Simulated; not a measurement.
**ZnAt2 (ZnI2-type): how the settings move a single-point run**

How sensitive is a single-point run of ZnAt2 (ZnI2-type) to its settings? A reference run comes first, then three runs with altered input.

Program: an electronic-structure code. Level of theory: reference: DFT LDA, scalar-relativistic, plane waves, PAW. These are calculated values, not measurements.

5 further runs of the same task are left out: 2 that didn't finish, 3 set aside as unsound or not needed.

### 1 The system as given

It takes space group R-3m (No. 166, trigonal). The conventional cell has a = 4.071 Å, b = 4.071 Å, c = 31.858 Å, α = 90.00°, β = 90.00°, γ = 120.00°. Around Zn (site symmetry -3m) lie 6 At at 2.88 Å. At (site symmetry 3m) has 3 Zn at 2.88 Å as nearest neighbours.

Coordinates:

```xyz
3
Lattice="2.0356 1.1753 10.6193 -2.0356 1.1753 10.6193 0.0000 -2.3506 10.6193" Properties=species:S:1:pos:R:3 pbc="T T T"
Zn    0.0000    0.0000    0.0000
At    0.0000    0.0000    8.9588
At    0.0000    0.0000   22.8990
```

### 2 Reference

The input, input.yaml:

```yaml
crystal:
  lattice:
    - [2.0356380961, 1.1752762027, 10.6192799166]
    - [-2.0356380961, 1.1752762027, 10.6192799166]
    - [0.0, -2.3505524055, 10.6192799166]
  atoms:
    - { symbol: Zn, position: [0.0, 0.0, 0.0] }
    - { symbol: At, position: [0.2812117621, 0.2812117621, 0.2812117621] }
    - { symbol: At, position: [0.7187882379, 0.7187882379, 0.7187882379] }
basis:
  ecutwfc: 600
  ecutrho_ratio: 5
kpoints:
  mp_grid: { grid: [6, 6, 6] }
  band_path:
    path:
      - [[0.0, 0.0, 0.0], [0.5, 0.5, 0.5], [0.82516754, 0.17483246, 0.5]]
      - [[0.5, -0.17483246, 0.17483246], [0.5, 0.0, 0.0], [0.0, 0.0, 0.0], [0.33741623, -0.33741623, 0.0]]
      - [[0.66258377, 0.0, 0.33741623], [0.5, 0.0, 0.5], [0.0, 0.0, 0.0]]
    npoints: 14
hamiltonian:
  xc: lda
scf:
  occupations: { method: gaussian, width: 0.05 }
  n_extra_bands: 15
output:
  forces: true
  stress: true
  eigenvalues: true
  populations: true
  dos: { projected: true, de: 0.02, nscf_kmesh: { grid: [9, 9, 9] } }
  bader: false
  write_density: true
  write_potential: true
  elf: true
  volumetric_format: npy
```

The run is started by

```sh
$ dft run input.yaml --threads 4 --pin off --max-ram 4096MiB --backend cpu --events-out ev --progress --plain --runs-dir out
```

The main lines of its log:

```text
[...]
Basis set: ecut = 600 eV, 5083 PW (Γ), FFT grids on a1−a2, a2, −a2+a3
[...]
k-points: 32 of 216
[...]
SCF iter   1: F=—  HF=-38100.994935 eV  |F-HF|=—  |Δ(HF+E_count)|=         —  Δρ=2.71e-2  dr2=1.66e0  ethr=2.45e-3  ⟨swp⟩=3.2  Hψ=8777  notcnv=0
preconditioner: auto → Resta (q_TF=auto, 2.348 Å⁻¹)  ε∞=2.1  [insulator: Δε(μ)=1.145 eV  Ē_g=14.767 eV  σ=0.050 eV  W_gap=1.00  n_scr=36 (ndim 8)  ℏωp=15.3 eV  f_vac=0.399  D(μ)=0.00/eV (n_scr^D=0)  ε∞_Penn≈2.1  vacuum switching on, ρ_ref=1.6e-2 e/Å³]
SCF iter   2: F=—  HF=-38100.614199 eV  |F-HF|=—  |Δ(HF+E_count)|=   3.81e-1  Δρ=6.36e-3  dr2=8.18e-2  ethr=2.45e-3  ⟨swp⟩=4.8  Hψ=3080  notcnv=0  defer=21
[...]
SCF iter   7: F=—  HF=-38100.553531 eV  |F-HF|=—  |Δ(HF+E_count)|=   1.39e-4  Δρ=2.78e-5  dr2=6.16e-7  ethr=2.75e-8  ⟨swp⟩=2.0  Hψ=1975  notcnv=0  defer=283
SCF iter   8: F=-38100.553532 eV  HF=-38100.553532 eV  |F-HF|=3.49e-8  |Δ(HF+E_count)|=   4.05e-7  Δρ=5.15e-6  dr2=5.28e-8  ethr=1.61e-10  ⟨swp⟩=17.3  Hψ=15401  notcnv=0
[...]
SCF converged after 8 iterations
Free energy (F): -38100.553532 eV
[...]
E sigma→0 (E₀):  -38100.553532 eV
Fermi energy:    4.190722 eV
[...]
  P = ⅓ Tr σ = -0.0124 GPa (-0.124 kbar)
[...]
```

It took 44 s on 4 threads of an Arm CPU, shared host; peak memory 1 GiB.

### 3 Changing settings: mp_grid.grid [8, 8, 8]

The input, input.yaml:

```yaml
crystal:
  lattice:
    - [2.03563809608, 1.175276202728, 10.6192799166]
    - [-2.03563809608, 1.175276202728, 10.6192799166]
    - [0.0, -2.350552405506, 10.6192799166]
  atoms:
    - { symbol: Zn, position: [0.0, 0.0, 0.0] }
    - { symbol: At, position: [0.2812117621, 0.2812117621, 0.2812117621] }
    - { symbol: At, position: [0.7187882379, 0.7187882379, 0.7187882379] }
basis:
  ecutwfc: 600
  ecutrho_ratio: 5
kpoints:
  mp_grid: { grid: [8, 8, 8] }
hamiltonian:
  xc: lda
scf:
  occupations: { method: gaussian, width: 0.05 }
output:
  forces: true
  stress: true
```

The run is started by

```sh
$ dft run input.yaml --threads 4 --pin off --max-ram 4096MiB --backend cpu --events-out ev --progress --plain --runs-dir out
```

The program printed, shortened:

```text
Warning: basis.ecutwfc = 600 eV is below the records' recommended 620 eV, and the density's cutoff is lower with it unless basis.ecutrho_ratio is high enough to keep the records' density cutoff: compare with a run at a higher cutoff
Warning: RAYON_NUM_THREADS=4 ignored (pool sized by the plan → 4); use --threads N
[...]
Pseudopotentials: kind: paw
Pseudopotential: Zn, paw, valence charge 12, recommended cutoff 420 eV (normal), Zn.paw
Pseudopotential: At, paw, valence charge 25, recommended cutoff 620 eV (normal), At.paw
Functional definition: SPW92
[...]
Crystal: 3 atoms, lattice volume = 152.436 Å³
Basis set: ecut = 600 eV, 5083 PW (Γ), FFT grids on a1−a3, a2−a3, a3
Bands: 36, of which v1, the nominal top of the filled ones, is band 31 counted from 1 (30 counted from 0)
Symmetry: 12 space group operations
Space group: R-3m (ITA 166), of the structure as read, at distance tolerance 5.3e-5 Å
k-points: 65 of 512
[...]
SCF iter   1: F=—  HF=-38101.004855 eV  |F-HF|=—  |Δ(HF+E_count)|=         —  Δρ=2.71e-2  dr2=1.66e0  ethr=2.48e-3  ⟨swp⟩=1.0  Hψ=12591  notcnv=0
[...]
SCF iter   8: F=-38100.562179 eV  HF=-38100.562179 eV  |F-HF|=2.52e-8  |Δ(HF+E_count)|=   4.85e-7  Δρ=4.80e-6  dr2=5.13e-8  ethr=1.61e-10  ⟨swp⟩=6.0  Hψ=11203  notcnv=0
[...]
SCF converged after 8 iterations
Free energy (F): -38100.562179 eV
[...]
E sigma→0 (E₀):  -38100.562179 eV
Fermi energy:    4.203681 eV
[...]
--- Forces (eV/Å), atoms counted from 1 ---
  atom   1  Zn     0.00000000     0.00000000     0.00000000
  atom   2  At     0.00000000     0.00000000    -0.00233692
  atom   3  At     0.00000000    -0.00000000     0.00233692
[...]
--- Stress (GPa, compression-positive) ---
       -0.066144       0.000000       0.000000
        0.000000      -0.066144      -0.000000
        0.000000      -0.000000      -0.005676
  P = ⅓ Tr σ = -0.0460 GPa (-0.460 kbar)
```

Run time: 16 s. Hardware: 4 threads of an Arm CPU, shared host; peak memory 0.83 GiB.

Changing the k-point mesh moves the energy by -2.9 meV/atom, and the gap on the mesh goes from 1.36 to 1.34 eV. Sampling errors of the energy have no fixed sign. A gap read on a mesh depends on which points the mesh holds, and a coarse mesh shifts the density too.

### 4 Changed: scf.algorithm density_mixing

The input, input.yaml:

```yaml
crystal:
  lattice:
    - [2.03563809608, 1.175276202728, 10.6192799166]
    - [-2.03563809608, 1.175276202728, 10.6192799166]
    - [0.0, -2.350552405506, 10.6192799166]
  atoms:
    - { symbol: Zn, position: [0.0, 0.0, 0.0] }
    - { symbol: At, position: [0.2812117621, 0.2812117621, 0.2812117621] }
    - { symbol: At, position: [0.7187882379, 0.7187882379, 0.7187882379] }
basis:
  ecutwfc: 600
  ecutrho_ratio: 5
kpoints:
  mp_grid: { grid: [6, 6, 6] }
hamiltonian:
  xc: lda
scf:
  occupations: { method: gaussian, width: 0.05 }
  algorithm: density_mixing
output:
  forces: true
  stress: true
```

The run is started by

```sh
$ dft run input.yaml --threads 4 --pin off --max-ram 4096MiB --backend cpu --events-out ev --progress --plain --runs-dir out
```

The program printed, shortened:

```text
Warning: basis.ecutwfc = 600 eV is below the records' recommended 620 eV, and the density's cutoff is lower with it unless basis.ecutrho_ratio is high enough to keep the records' density cutoff: compare with a run at a higher cutoff
Warning: RAYON_NUM_THREADS=4 ignored (pool sized by the plan → 4); use --threads N
[...]
[... 4 set-up lines as earlier in the session ...]
[...]
Crystal: 3 atoms, lattice volume = 152.436 Å³
Basis set: ecut = 600 eV, 5083 PW (Γ), FFT grids on a1−a3, a2−a3, a3
Bands: 36, of which v1, the nominal top of the filled ones, is band 31 counted from 1 (30 counted from 0)
[... 2 set-up lines as earlier in the session ...]
k-points: 32 of 216
[...]
SCF iter   1: F=—  HF=-38100.995005 eV  |F-HF|=—  |Δ(HF+E_count)|=         —  Δρ=2.71e-2  dr2=1.66e0  ethr=2.48e-3  ⟨swp⟩=1.0  Hψ=6183  notcnv=0
[...]
SCF iter   8: F=-38100.553532 eV  HF=-38100.553532 eV  |F-HF|=2.78e-8  |Δ(HF+E_count)|=   4.91e-7  Δρ=4.65e-6  dr2=5.21e-8  ethr=1.61e-10  ⟨swp⟩=5.9  Hψ=5419  notcnv=0
[...]
SCF converged after 8 iterations
Free energy (F): -38100.553532 eV
[...]
E sigma→0 (E₀):  -38100.553532 eV
Fermi energy:    4.190619 eV
[...]
--- Forces (eV/Å), atoms counted from 1 ---
  atom   1  Zn    -0.00000000     0.00000000    -0.00000000
  atom   2  At     0.00000000     0.00000000    -0.00001717
  atom   3  At     0.00000000    -0.00000000     0.00001717
[...]
--- Stress (GPa, compression-positive) ---
       -0.011706       0.000000       0.000000
        0.000000      -0.011706       0.000000
        0.000000       0.000000      -0.013782
  P = ⅓ Tr σ = -0.0124 GPa (-0.124 kbar)
```

Wall time 8.5 s (4 threads of an Arm CPU, shared host); peak memory 0.68 GiB.

Energy and cycle count are those of the reference, so the change (solver) left the result and the number of cycles as they were.

### 5 Changing settings: ecutwfc 33.1 Ry, mp_grid.shift [0.5, 0.5, 0.5], eigensolver.kind davidson

The input, input.yaml:

```yaml
crystal:
  lattice:
    - [2.03563809608, 1.175276202728, 10.6192799166]
    - [-2.03563809608, 1.175276202728, 10.6192799166]
    - [0.0, -2.350552405506, 10.6192799166]
  atoms:
    - { symbol: Zn, position: [0.0, 0.0, 0.0] }
    - { symbol: At, position: [0.2812117621, 0.2812117621, 0.2812117621] }
    - { symbol: At, position: [0.7187882379, 0.7187882379, 0.7187882379] }
basis:
  ecutwfc: "33.1 Ry"
  ecutrho_ratio: 5
kpoints:
  mp_grid: { grid: [6, 6, 6], shift: [0.5, 0.5, 0.5] }
hamiltonian:
  xc: lda
scf:
  occupations: { method: gaussian, width: 0.05 }
  eigensolver: { kind: davidson }
output:
  forces: true
  stress: true
  write_density: true
  write_potential: true
  elf: true
  volumetric_format: npy
```

The run is started by

```sh
$ dft run input.yaml --threads 4 --pin off --max-ram 4096MiB --backend cpu --events-out ev --progress --plain --runs-dir out
```

The program printed, shortened:

```text
Warning: basis.ecutwfc = 450.3484423711014 eV is below the records' recommended 620 eV, and the density's cutoff is lower with it unless basis.ecutrho_ratio is high enough to keep the records' density cutoff: compare with a run at a higher cutoff
Warning: basis.ecutrho_ratio = 5 (ecutrho = 2251.742211855507 eV) is below the records' recommended 2480 eV
Warning: RAYON_NUM_THREADS=4 ignored (pool sized by the plan → 4); use --threads N
[...]
[... 4 set-up lines as earlier in the session ...]
[...]
Crystal: 3 atoms, lattice volume = 152.436 Å³
Basis set: ecut = 450.3484423711014 eV, 3307 PW (Γ), FFT grids on a1−a2, a2, −a2+a3
Bands: 38, of which v1, the nominal top of the filled ones, is band 31 counted from 1 (30 counted from 0)
[... 2 set-up lines as earlier in the session ...]
k-points: 28 of 216
[...]
SCF iter   1: F=—  HF=-38100.371776 eV  |F-HF|=—  |Δ(HF+E_count)|=         —  Δρ=2.78e-2  dr2=1.66e0  ethr=2.54e-3  ⟨swp⟩=5.4  Hψ=5555  notcnv=0
[...]
SCF iter   9: F=-38099.923180 eV  HF=-38099.923180 eV  |F-HF|=6.96e-9  |Δ(HF+E_count)|=   2.03e-8  Δρ=3.73e-6  dr2=1.24e-8  ethr=1.76e-10  ⟨swp⟩=3.0  Hψ=2634  notcnv=0
[...]
SCF converged after 9 iterations
Free energy (F): -38099.923180 eV
[...]
E sigma→0 (E₀):  -38099.923180 eV
Fermi energy:    4.190252 eV
[...]
--- Forces (eV/Å), atoms counted from 1 ---
  atom   1  Zn     0.00000000    -0.00000000     0.00000000
  atom   2  At     0.00000000    -0.00000000     0.00210205
  atom   3  At     0.00000000     0.00000000    -0.00210205
[...]
--- Stress (GPa, compression-positive) ---
       -0.039188       0.000000       0.000000
        0.000000      -0.039188      -0.000000
        0.000000      -0.000000      -0.031519
  P = ⅓ Tr σ = -0.0366 GPa (-0.366 kbar)
--- Band table (eV; the first three rows and the last of 28) ---
[...]
```

Wall time 8.5 s (4 threads of an Arm CPU, shared host); peak memory 0.51 GiB.

Changing the cutoff, k-point mesh and solver moves the energy by +210.1 meV/atom. More than one kind of setting changed, and this run alone doesn't tell their shares apart.

### 6 Side by side

```tsv
run	ending	energy change	pressure (GPa)	gap (eV)	force (eV/Å)	cycles	time
reference	converged	0	0.0	1.36	0.00	8	44 s
1: mp_grid.grid [8, 8, 8]	converged	-2.9 meV/atom	0.0	1.34	0.00	8	16 s
2: scf.algorithm density_mixing	converged	0.0 meV/atom	0.0	1.36	0.00	8	8.5 s
3: ecutwfc 33.1 Ry, mp_grid.shift [0.5, 0.5, 0.5], eigensolver.kind davidson	converged	+210.1 meV/atom	0.0	1.36	0.00	9	8.5 s
```

Times don't compare one to one where runs were asked for different outputs or read a saved state (see the inputs); cycles may leave out searches for a lower state.

Residual by cycle in the longest SCF loop of each run; runs are numbered as in the table. The quantity is the density residual dr2, in eV.

```tsv
cycle	reference	run 1	run 2	run 3
1	1.66	1.66	1.66	1.66
2	0.0818	0.0372	0.0379	0.036
3	0.0236	0.0262	0.0259	0.0261
4	0.00275	0.00228	0.0023	0.00541
5	3.0e-4	2.7e-4	2.7e-4	4.2e-4
6	1.7e-5	5.5e-6	5.8e-6	2.6e-5
7	6.2e-7	6.4e-7	6.5e-7	1.5e-6
8	5.3e-8	5.1e-8	5.2e-8	1.1e-7
9	-	-	-	1.2e-8
```

Of the converged runs whose energies compare with the reference's, «ecutwfc 33.1 Ry, mp_grid.shift [0.5, 0.5, 0.5], eigensolver.kind davidson» moves the energy most (+210.1 meV/atom) and «scf.algorithm density_mixing» least (0.0 meV/atom). The gap of the reference lacks spin-orbit coupling, though the cell holds At.

These are semilocal Kohn-Sham gaps, which aren't the measured quantity. Such gaps usually fall short of the measured ones; spin-orbit coupling, left out here, narrows gaps with At, so the two errors partly cancel.
